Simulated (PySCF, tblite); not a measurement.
**C₂H₁₀B₂OSi: geometry, infrared bands and NMR shifts**

Aim: predict the infrared bands and NMR shifts of C₂H₁₀B₂OSi (`BCBOC[SiH3]`).

Computed with tblite 0.8.0 and PySCF 2.14.0, with density-fitted response routines of our own, on a single molecule in the gas phase. Atoms count from 0, in the outputs and in this text.

### 1 Starting geometry

16 atoms, charge 0, multiplicity 1; geometry from: force field or distance geometry start.

Bonds of the start (Å): B0–C1 1.57, C1–B2 1.59, B2–O3 1.46, O3–C4 1.40, C4–Si5 1.86, B0–H6 1.19, B0–H7 1.19, C1–H8 1.12, C1–H9 1.11, B2–H10 1.19, C4–H11 1.12, C4–H12 1.12, Si5–H13 1.47, Si5–H14 1.48, Si5–H15 1.48.

### 2 Relaxing the molecule with GFN2-xTB

Job settings and geometry (Å):

```
{"job": {"kind": "relax", "xc": "GFN2-xTB", "basis": "xTB"}, "charge": 0, "multiplicity": 1}
B     -2.669900     0.820500     0.159400
C     -1.996100    -0.583000     0.389400
B     -0.847400    -0.829200    -0.684800
O      0.543500    -1.000500    -0.280400
C      1.178900     0.246400    -0.267600
Si     2.949500     0.018200     0.253700
H     -3.249500     1.047000    -0.854100
H     -2.624600     1.659400     1.002600
H     -1.538300    -0.613100     1.415600
H     -2.758000    -1.390400     0.324100
H     -1.144600    -0.895800    -1.835300
H      1.191600     0.693100    -1.294000
H      0.701900     0.950300     0.461800
H      3.636700    -0.888800    -0.684300
H      3.632400     1.330500     0.261400
H      2.986200    -0.555700     1.621100
```

Started as:

```
OMP_NUM_THREADS=1 python probes_run.py task.json out
```

This one command runs all jobs of the session in turn.

Standard output:

```text
step      E/eV     max force
  0    -479.59734    2.237
  1    -479.74348    1.234
  2    -479.80610    0.690
  3    -479.82904    0.512
  4    -479.84817    0.216
  5    -479.85253    0.201
  6    -479.86683    0.225
  7    -479.87246    0.200
  8    -479.88028    0.213
  9    -479.88786    0.237
 10    -479.89772    0.270
 11    -479.90726    0.286
 12    -479.91717    0.317
 13    -479.92796    0.345
 14    -479.94645    0.478
 15    -479.98082    1.113
 16    -480.02726    1.105
 17    -480.13549    0.749
 18    -480.04773    3.100
 19    -480.21040    0.556
 20    -480.23768    0.543
 21    -480.28445    0.532
 22    -480.32886    0.759
 23    -480.36378    0.707
 24    -480.39676    0.490
 25    -480.42046    0.389
 26    -480.43811    0.314
 27    -480.45120    0.300
 28    -480.46278    0.295
 29    -480.47450    0.288
 30    -480.48954    0.381
 31    -480.51280    0.487
 32    -480.53967    0.409
 33    -480.56667    0.391
 34    -480.58805    0.295
 35    -480.60169    0.264
 36    -480.61092    0.182
 37    -480.61732    0.191
 38    -480.62211    0.205
 39    -480.62614    0.154
 40    -480.62996    0.146
 41    -480.63309    0.132
 42    -480.63523    0.151
 43    -480.63690    0.113
 44    -480.63859    0.105
 45    -480.64060    0.097
 46    -480.64305    0.156
 47    -480.64569    0.175
 48    -480.64807    0.126
 49    -480.65016    0.125
 50    -480.65228    0.137
 51    -480.65462    0.145
 52    -480.65695    0.134
 53    -480.65872    0.100
 54    -480.66004    0.080
 55    -480.66127    0.104
 56    -480.66266    0.112
 57    -480.66397    0.083
 58    -480.66486    0.064
 59    -480.66532    0.054
 60    -480.66563    0.063
 61    -480.66599    0.054
 62    -480.66645    0.067
 63    -480.66692    0.061
 64    -480.66730    0.045
 65    -480.66762    0.052
 66    -480.66801    0.057
 67    -480.66857    0.079
 68    -480.66922    0.081
 69    -480.66979    0.061
 70    -480.67026    0.053
 71    -480.67083    0.063
 72    -480.67189    0.126
 73    -480.67383    0.189
 74    -480.67653    0.206
 75    -480.67936    0.150
 76    -480.68198    0.102
 77    -480.68404    0.097
 78    -480.68627    0.139
 79    -480.68711    0.179
 80    -480.68990    0.116
 81    -480.69122    0.077
 82    -480.69241    0.072
 83    -480.69375    0.096
 84    -480.69551    0.094
 85    -480.69674    0.052
 86    -480.69723    0.043
 87    -480.69752    0.035
 88    -480.69778    0.051
 89    -480.69814    0.049
 90    -480.69845    0.046
 91    -480.69867    0.030
 92    -480.69884    0.028
 93    -480.69904    0.025
 94    -480.69927    0.029
 95    -480.69967    0.034
 96    -480.70001    0.038
 97    -480.70033    0.038
 98    -480.70064    0.045
 99    -480.70097    0.041
100    -480.70130    0.044
101    -480.70164    0.060
102    -480.70196    0.060
103    -480.70229    0.046
104    -480.70261    0.040
105    -480.70291    0.037
106    -480.70320    0.053
107    -480.70347    0.046
108    -480.70372    0.033
109    -480.70395    0.038
110    -480.70418    0.036
111    -480.70443    0.045
112    -480.70474    0.044
113    -480.70506    0.042
114    -480.70532    0.031
115    -480.70545    0.019
116    -480.70551    0.017
117    -480.70556    0.018
118    -480.70563    0.021
119    -480.70574    0.026
120    -480.70588    0.029
121    -480.70602    0.030
122    -480.70615    0.024
123    -480.70627    0.020
124    -480.70638    0.022
125    -480.70650    0.029
126    -480.70665    0.037
127    -480.70693    0.045
128    -480.70744    0.056
129    -480.70821    0.074
130    -480.70906    0.088
131    -480.70985    0.074
132    -480.71043    0.059
133    -480.71083    0.048
134    -480.71110    0.038
135    -480.71125    0.018
136    -480.71130    0.019
137    -480.71137    0.025
138    -480.71145    0.031
139    -480.71158    0.027
140    -480.71172    0.021
141    -480.71178    0.020
142    -480.71184    0.022
143    -480.71191    0.022
144    -480.71201    0.025
145    -480.71213    0.025
146    -480.71222    0.018
147    -480.71226    0.011
148    -480.71228    0.009
```

Relaxation path: (not every step is listed)

| step | energy from step 0 (eV) | largest force (eV/Å) |
| --- | --- | --- |
| 0 | 0.0000 | 2.2370 |
| 1 | -0.1461 | 1.2340 |
| 2 | -0.2088 | 0.6903 |
| 3 | -0.2317 | 0.5123 |
| 4 | -0.2508 | 0.2157 |
| 5 | -0.2552 | 0.2010 |
| 6 | -0.2695 | 0.2247 |
| 7 | -0.2751 | 0.2001 |
| 8 | -0.2829 | 0.2134 |
| 21 | -0.6871 | 0.5320 |
| 34 | -0.9907 | 0.2950 |
| 47 | -1.0484 | 0.1750 |
| 60 | -1.0683 | 0.0635 |
| 73 | -1.0765 | 0.1887 |
| 86 | -1.0999 | 0.0427 |
| 99 | -1.1036 | 0.0412 |
| 112 | -1.1074 | 0.0442 |
| 125 | -1.1092 | 0.0291 |
| 138 | -1.1141 | 0.0314 |
| 143 | -1.1146 | 0.0223 |
| 144 | -1.1147 | 0.0249 |
| 145 | -1.1148 | 0.0252 |
| 146 | -1.1149 | 0.0179 |
| 147 | -1.1149 | 0.0110 |
| 148 | -1.1149 | 0.0091 |

Close pairs (by a distance rule), those that changed most:

| bond | before (Å) | after (Å) | change (Å) |
| --- | --- | --- | --- |
| B2–O3 | 1.459 | 1.321 | -0.138 |
| C4–Si5 | 1.860 | 1.910 | +0.051 |
| C1–H8 | 1.124 | 1.090 | -0.034 |
| C4–H12 | 1.120 | 1.093 | -0.027 |
| C4–H11 | 1.119 | 1.094 | -0.025 |
| C1–H9 | 1.112 | 1.088 | -0.024 |
| C1–B2 | 1.592 | 1.612 | +0.020 |
| Si5–H15 | 1.483 | 1.464 | -0.019 |

The final coordinates are the input of the step that follows.

### 3 Harmonic vibrations with GFN2-xTB

Job settings and geometry (Å):

```
{"job": {"kind": "ir", "xc": "GFN2-xTB", "basis": "xTB"}, "charge": 0, "multiplicity": 1}
B     -2.409651     0.702733     0.252056
C     -1.532208    -0.551971     0.523513
B     -0.762552    -0.879137    -0.854289
O      0.356018    -0.303660    -1.256862
C      1.082419     0.699735    -0.566805
Si     2.480234    -0.143333     0.425661
H     -3.458426     0.586915    -0.256624
H     -2.020875     1.779907     0.508398
H     -0.793340    -0.392596     1.309506
H     -2.128226    -1.426597     0.776343
H     -1.183406    -1.679025    -1.604908
H      1.490801     1.368703    -1.330210
H      0.414271     1.291237     0.063981
H      3.298089    -0.921485    -0.503017
H      3.270618     0.906745     1.071834
H      1.888634    -1.029226     1.430011
```

Standard output:

```text
mode    cm-1     km/mol
  1      56.5      0.11
  2      72.8      1.07
  3     101.9      0.06
  4     144.9      0.73
  5     214.2      2.02
  6     237.3      1.40
  7     251.1      5.22
  8     370.1      8.61
  9     492.2      0.24
 10     516.0     36.73
 11     551.1     60.62
 12     702.2      4.42
 13     713.0      2.01
 14     747.0     27.06
 15     748.9     79.83
 16     783.8    239.59
 17     787.8    338.04
 18     795.0     41.68
 19     799.6     98.18
 20     851.8    152.24
 21     940.8     22.70
 22     957.4     66.90
 23    1008.4     64.62
 24    1077.1    187.91
 25    1091.4     57.58
 26    1114.2    102.61
 27    1196.4      7.88
 28    1216.8    138.64
 29    1260.2      4.87
 30    1357.4    346.69
 31    1464.2      3.47
 32    1491.0      1.71
 33    2265.0    336.64
 34    2267.3    256.20
 35    2290.0    244.61
 36    2594.2    186.49
 37    2606.1    104.73
 38    2640.8    185.31
 39    2929.0     39.54
 40    2947.4     24.46
 41    2980.0     60.28
 42    3006.3     37.94
```

The strongest bands and the atoms that carry them (share of the mass-weighted mode):

| cm⁻¹ | km/mol | atoms |
| --- | --- | --- |
| 784 | 239.6 | H15 35 %, H14 27 %, H13 27 % |
| 788 | 338.0 | H13 38 %, H15 38 %, Si5 10 % |
| 1077 | 187.9 | H9 60 % |
| 1357 | 346.7 | B2 48 %, O3 37 % |
| 2265 | 336.6 | H14 94 % |
| 2267 | 256.2 | H15 93 % |
| 2290 | 244.6 | H13 96 % |
| 2594 | 186.5 | H10 90 % |

### 4 Nuclear shieldings: PBE0/pcSseg-1

Settings changed since step 3:

```diff
@@ -1,2 +1,2 @@
-{"job": {"kind": "ir", "xc": "GFN2-xTB", "basis": "xTB"}, "charge": 0, "multiplicity": 1}
+{"job": {"kind": "nmr", "xc": "PBE0", "basis": "pcSseg-1"}, "charge": 0, "multiplicity": 1}
 B     -2.409651     0.702733     0.252056
```

With the program's defaults for keys left out, this is: GIAO PBE0/pcSseg-1 NMR shielding, non-relativistic, gas phase.

Standard output:

```text
coarse grid: 13256 points
cycle   1  E = -496.1182442755  dE =  3.336e-01  |g| = 5.835e-01  |ddm| = 3.322e+00
cycle   2  E = -496.0439906363  dE =  7.425e-02  |g| = 8.671e-01  |ddm| = 1.109e+00
cycle   3  E = -496.1852689661  dE = -1.413e-01  |g| = 1.170e-01  |ddm| = 7.474e-01
cycle   4  E = -496.1878346157  dE = -2.566e-03  |g| = 3.669e-02  |ddm| = 1.038e-01
cycle   5  E = -496.1881588700  dE = -3.243e-04  |g| = 6.272e-03  |ddm| = 3.152e-02
cycle   6  E = -496.1881680078  dE = -9.138e-06  |g| = 1.396e-03  |ddm| = 6.700e-03
final grid: 121688 points
cycle   7  E = -496.2315389624  dE = -4.040e-05  |g| = 1.134e-02  |ddm| = 2.656e-02
cycle   8  E = -496.2315071810  dE =  3.178e-05  |g| = 1.754e-02  |ddm| = 1.774e-02
cycle   9  E = -496.2315645936  dE = -5.741e-05  |g| = 1.549e-03  |ddm| = 1.089e-02
cycle  10  E = -496.2315651367  dE = -5.431e-07  |g| = 2.522e-04  |ddm| = 1.564e-03
cycle  11  E = -496.2315651507  dE = -1.399e-08  |g| = 5.598e-05  |ddm| = 2.475e-04
cycle  12  E = -496.2315651515  dE = -7.979e-10  |g| = 1.697e-05  |ddm| = 7.081e-05
converged SCF energy = -496.2315651515

GIAO shielding tensors (ppm)
atom      isotropic    diamagn.    paramagn.     s11        s22        s33       span
  0 B       16.807     192.690    -175.883    -63.667    -22.931    137.018    200.685
  1 C      140.869     259.441    -118.572     65.678    157.203    199.727    134.050
  2 B       55.522     195.030    -139.508     20.349     51.365     94.853     74.504
  3 O      127.969     395.052    -267.084    -92.848    129.262    347.492    440.340
  4 C      128.553     251.353    -122.801     90.538    107.225    187.895     97.357
  5 Si     421.696     879.818    -458.121    391.914    411.693    461.483     69.569
  6 H       23.935      29.522      -5.587     16.866     27.099     27.841     10.975
  7 H       23.691      30.313      -6.622     15.339     26.571     29.162     13.823
  8 H       28.982      35.663      -6.682     26.180     29.242     31.523      5.343
  9 H       28.730      31.165      -2.435     26.059     28.170     31.962      5.903
 10 H       26.510      30.952      -4.442     24.253     26.764     28.512      4.259
 11 H       27.288      29.922      -2.635     23.696     26.414     31.753      8.056
 12 H       26.957      33.564      -6.607     23.580     26.888     30.403      6.822
 13 H       27.635      28.549      -0.914     24.639     25.678     32.589      7.950
 14 H       27.774      28.480      -0.707     24.815     25.303     33.203      8.388
 15 H       27.753      29.655      -1.902     24.255     27.253     31.750      7.495
```

It took 23 s on 1 thread of Arm Neoverse V2, shared host; peak memory 0.73 GiB.

Shifts follow as δ = σ(reference) − σ, with reference shieldings (ppm) from runs at the same level and on the same kind of geometry: 1H TMS 31.72, 13C TMS 186.9, 29Si TMS 349.2, 17O H2O 336.1, 11B BF3·OEt2 100.1. The references are single molecules in the gas phase, so shifts against H2O, NH3, PH3, H3PO4 or CFCl3 are not on the usual liquid scales and can be off by tens of ppm. Atoms listed in one row are averaged.

| atoms | environment | σ (ppm) | δ (ppm) | δ scaled to CDCl3 |
| --- | --- | --- | --- | --- |
| C4 | sp3 CH2 bonded to O and Si | 128.6 | 58.4 | 55.1 |
| C1 | sp3 CH2 bonded to 2 B | 140.9 | 46.1 | 43.0 |
| H6, H7 | hydrogen on a boron bonded to C | 23.81 | 7.90 | – |
| H10 | hydrogen on a boron bonded to C, O | 26.51 | 5.21 | – |
| H11, H12 | hydrogen on an sp3 CH2 bonded to O and Si | 27.12 | 4.59 | 4.44 |
| H13, H14, H15 | hydrogen on a silicon bonded to C | 27.72 | 4.00 | – |
| H8, H9 | hydrogen on an sp3 CH2 bonded to 2 B | 28.86 | 2.86 | 2.80 |
| B0 | boron bonded to C, 2 H | 16.8 | 83.3 | – |
| B2 | boron bonded to C, O, H | 55.5 | 44.5 | – |
| O3 | oxygen bonded to C, B | 128.0 | 208.1 | – |
| Si5 | silicon bonded to C, 3 H | 421.7 | -72.5 | – |

The scaled column applies a straight-line fit of computed shieldings to shifts measured in CDCl3 (root-mean-square error 0.16 ppm for H, 1.9 ppm for C).

The run also stored atomic charges by several schemes (e):

| atoms | Mulliken | IAO | Hirshfeld | ESP fit |
| --- | --- | --- | --- | --- |
| B0 | 0.12 | 0.05 | 0.15 | 0.42 |
| C1 | -0.64 | -0.57 | -0.21 | -0.47 |
| B2 | 0.37 | 0.27 | 0.19 | 0.51 |
| O3 | -0.46 | -0.34 | -0.15 | -0.40 |
| C4 | -0.25 | -0.33 | -0.07 | -0.07 |
| Si5 | 0.48 | 0.61 | 0.32 | 0.32 |

Mayer bond orders: B0–C1 1.06, C1–B2 0.93, B2–O3 1.27, O3–C4 0.84, C4–Si5 0.90.

The fields below are evaluated on a grid from the run's orbitals.

Frontier orbitals at PBE0/pcSseg-1, with the share of their density that lies nearest to each atom:

| orbital | energy (eV) | lies on |
| --- | --- | --- |
| HOMO | -8.20 | O3 22 %; C1 19 %; H10 16 % |
| LUMO | -1.50 | B0 42 %; B2 13 %; H6, H7 about 12 % each |

ELF in a plane through or near 4 of the atoms.

Ten even steps from ' ' (0.00) to '@' (1.00):
```
                                                        
                                                        
                                                        
                                                        
                                                        
          ----..                    ..::..              
        ++%%%%**::::..      ..----==##%%++              
      ..++%%@@##==----      ::**####%%%%==              
        --##%%::....--..    ::####--++++..              
        ..--==++##..==::    ..**++--****::--++==        
        ::**##::++..##++::    ::==%%%%====@@@@@@==      
      ..##@@@@##--==**++**++    ::++::++..@@@@@@==      
      --@@@@@@@@**::::++@@@@--  ::####----##%%%%::      
      ::@@@@@@@@==    ++@@@@==  ++@@@@@@##----::        
        --%%@@**      ..**++    %%@@@@@@@@..            
            ::                  ##@@@@@@%%              
                                ::%%@@%%--              
                                    ..                  
                                                        
                                                        
```
The map spans 12.1 Å across and 9.0 Å up, centred on the molecule. Atoms in the plane (x, y in Å): B0 (2.4, -0.8), C1 (1.5, 0.4), Si5 (-2.5, 0.1), H7 (2.0, -1.9).

log10 of the density (e/Å³) in the same plane.

Ten even steps from '0' (-4.0) to '9' (1.7):
```
0000000000000000000000000000
0000000000000000000000000000
0000000000000011111000000000
0000011111101112222110000000
0001122222211223333221000000
0011233333322334444432000000
0012345554433445555543110000
0012455655544456666653211000
0123456666554456777654322100
0123456897654456787655432100
0123456786665555677766543200
0123456666665544567866543210
0123456655556554566765543100
0012455544455544567665432100
0012234333334433456653321000
0001222222222223445543210000
0000111111111112333332100000
0000000000000001222221000000
0000000000000000001000000000
0000000000000000000000000000
```
The map spans 12.1 Å across and 9.0 Å up, centred on the molecule. Atoms in the plane (x, y in Å): B0 (2.4, -0.8), C1 (1.5, 0.4), Si5 (-2.5, 0.1), H7 (2.0, -1.9).

On the surface of density 0.002 e/bohr³ the electrostatic potential runs from -1.06 V near O3 to 1.30 V near B0.

### 5 Results

| quantity | value |
| --- | --- |
| strongest single infrared mode (GFN2-xTB) | 1357 cm⁻¹, 347 km/mol |
| zero-point energy (GFN2-xTB) | 72.4 kcal/mol |
| 13C shifts against TMS (PBE0/pcSseg-1) | 58.4, 46.1 ppm |
| 1H shifts against TMS (PBE0/pcSseg-1, means over atoms taken as alike) | 7.90, 5.21, 4.59, 4.00, 2.86 ppm |
| 11B shifts against BF3·OEt2 (PBE0/pcSseg-1) | 83.3, 44.5 ppm |
| 17O shifts against H2O (PBE0/pcSseg-1) | 208.1 ppm |
| 29Si shifts against TMS (PBE0/pcSseg-1) | -72.5 ppm |
| surface potential, least and greatest | -1.06 V and 1.30 V |

In words: Relaxing lowered the energy by 1.115 eV in 148 steps; the close pair that moved most is B2–O3, from 1.459 to 1.321 Å. All 42 modes are real, so the xTB geometry is a minimum. The strongest single mode, at 1357 cm⁻¹, moves mainly B2 and O3. GFN2-xTB is a fitted tight-binding method: band positions and strengths are rough. Its intensities can rank the bands wrongly. C4 (sp3 CH2 bonded to O and Si) lies farthest downfield among carbon, at 58.4 ppm; pulled downfield by the heteroatom. At PBE0/pcSseg-1: The widest tensor belongs to O3: span 440 ppm, with a paramagnetic part of -267 ppm. At PBE0/pcSseg-1, counted by nearest atom on the grid, the HOMO lies on O3 22 %; C1 19 %, the LUMO on B0 42 %; B2 13 %.
